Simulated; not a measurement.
# NaFe: one candidate structure

Where does NaFe go from the start given, caesium chloride type (Pm-3m, No. 221)?

Computed with an electronic-structure code (DFT PBE, scalar-relativistic, plane waves, PAW, unless a step's input says otherwise).

## Step 1: The starting structure

It takes space group Pm-3m (No. 221, cubic). Conventional cell: a = 3.190 Å, b = 3.190 Å, c = 3.190 Å, α = 90.00°, β = 90.00°, γ = 90.00°. Na (site symmetry m-3m) has 8 Fe at 2.76 Å as nearest neighbours. Fe (site symmetry m-3m) is surrounded by 8 Na at 2.76 Å.

As a file:

```
Na Fe
1.0
     3.18954    0.00000    0.00000
     0.00000    3.18954    0.00000
     0.00000    0.00000    3.18954
Na Fe
1 1
Direct
  0.00000 0.00000 0.00000
  0.50000 0.50000 0.50000
```

## Step 2: Probe: one point at the start

input.yaml reads:

```yaml
crystal:
  lattice:
    - [3.1895416935, 0.0, 0.0]
    - [0.0, 3.1895416935, 0.0]
    - [0.0, 0.0, 3.1895416935]
  atoms:
    - { symbol: Na, position: [0.0, 0.0, 0.0] }
    - { symbol: Fe, position: [0.5, 0.5, 0.5], spin: 4.0 }
basis:
  ecutwfc: 420
kpoints:
  mp_grid: { grid: [6, 6, 6] }
hamiltonian:
  xc: pbe
scf:
  occupations: { method: gaussian, width: 0.1 }
  lower_state_search: "off"
output:
  forces: true
  stress: true
  eigenvalues: true
  populations: true
magnetization:
  spin_polarized: true
```

Run with:

```sh
dft run input.yaml --threads 1 --pin off --max-ram 2560MiB --backend cpu --events-out ev --progress --plain --runs-dir out
```

Standard output (excerpt; [...] marks lines left out):

```text
[...]
SCF converged after 10 iterations
an eigenvalue changed by more than its tolerance at an iteration that met the thresholds in force, so the SCF went on 1 time: the last check found none over its tolerance
Magnetization: 2.9712 μB (13.9856 up, 11.0144 down)
Absolute magnetization: 3.1778 μB (∫|ρ↑−ρ↓|, with the PAW one-centre terms)
Spin contamination: 0.0966 ħ² per cell (⟨S²⟩ above its minimum at these occupations)
Per-site moments (μB) at R_I (Å): [(-0.02929214572052289, 1.139417454862764), (3.0138958448627897, 1.139417454862764)]
Free energy (F): -5964.446536 eV
[...]
E sigma→0 (E₀):  -5964.442923 eV
Entropy (-TS):   -0.007226 eV (-3.613 meV/atom)
Fermi energy:    9.300655 eV
[...]
  atom   1  Na    -0.00000000     0.00000000     0.00000000
  atom   2  Fe     0.00000000     0.00000000     0.00000000
[...]
--- Stress (GPa, compression-positive) ---
        9.473809       0.000000       0.000000
        0.000000       9.473809       0.000000
       -0.000000       0.000000       9.473809
  P = ⅓ Tr σ = 9.4738 GPa (94.738 kbar)
--- Band table (eV; the first three rows and the last of 40) ---
  k-point 0 ↑: bands = ["-79.3735", "-45.4334", "-45.4334", "-45.4334", "-42.0815", "-13.9877", "-13.9877", "-13.9877", "3.2252", "6.2979", "6.2979", "6.9156", "6.9156", "6.9156", "17.4798", "17.4798", "17.4798", "18.7932", "18.7932"]
[...]
--- Löwdin populations: 2 sites ---
  site symbol       q [e]    m [muB]
     0     Na      8.8663    -0.0755
     1     Fe     15.8978     3.1317
  spilling = 0.009436 (of n_electrons = 25.000000)
```

Run time: 1.4 s. Hardware: 1 thread of AMD EPYC 9B14 (Zen 4), shared host; peak memory 0.33 GiB.

Site by site:

```
atom  moment in the atom's sphere (μB)  Löwdin electrons
 Na1                             -0.03              8.87
 Fe2                              3.01             15.90
```

The Löwdin counts miss 0.24 of the 25 electrons, which the atomic orbitals do not span, so they are no charges.

Read-out: pressure 9.5 GPa, largest force 0.00 eV/Å, gap on this mesh none (metal). Stress or forces are large, so a loose relaxation on a coarse mesh comes first.

(Part 1 of 3 ends here.)
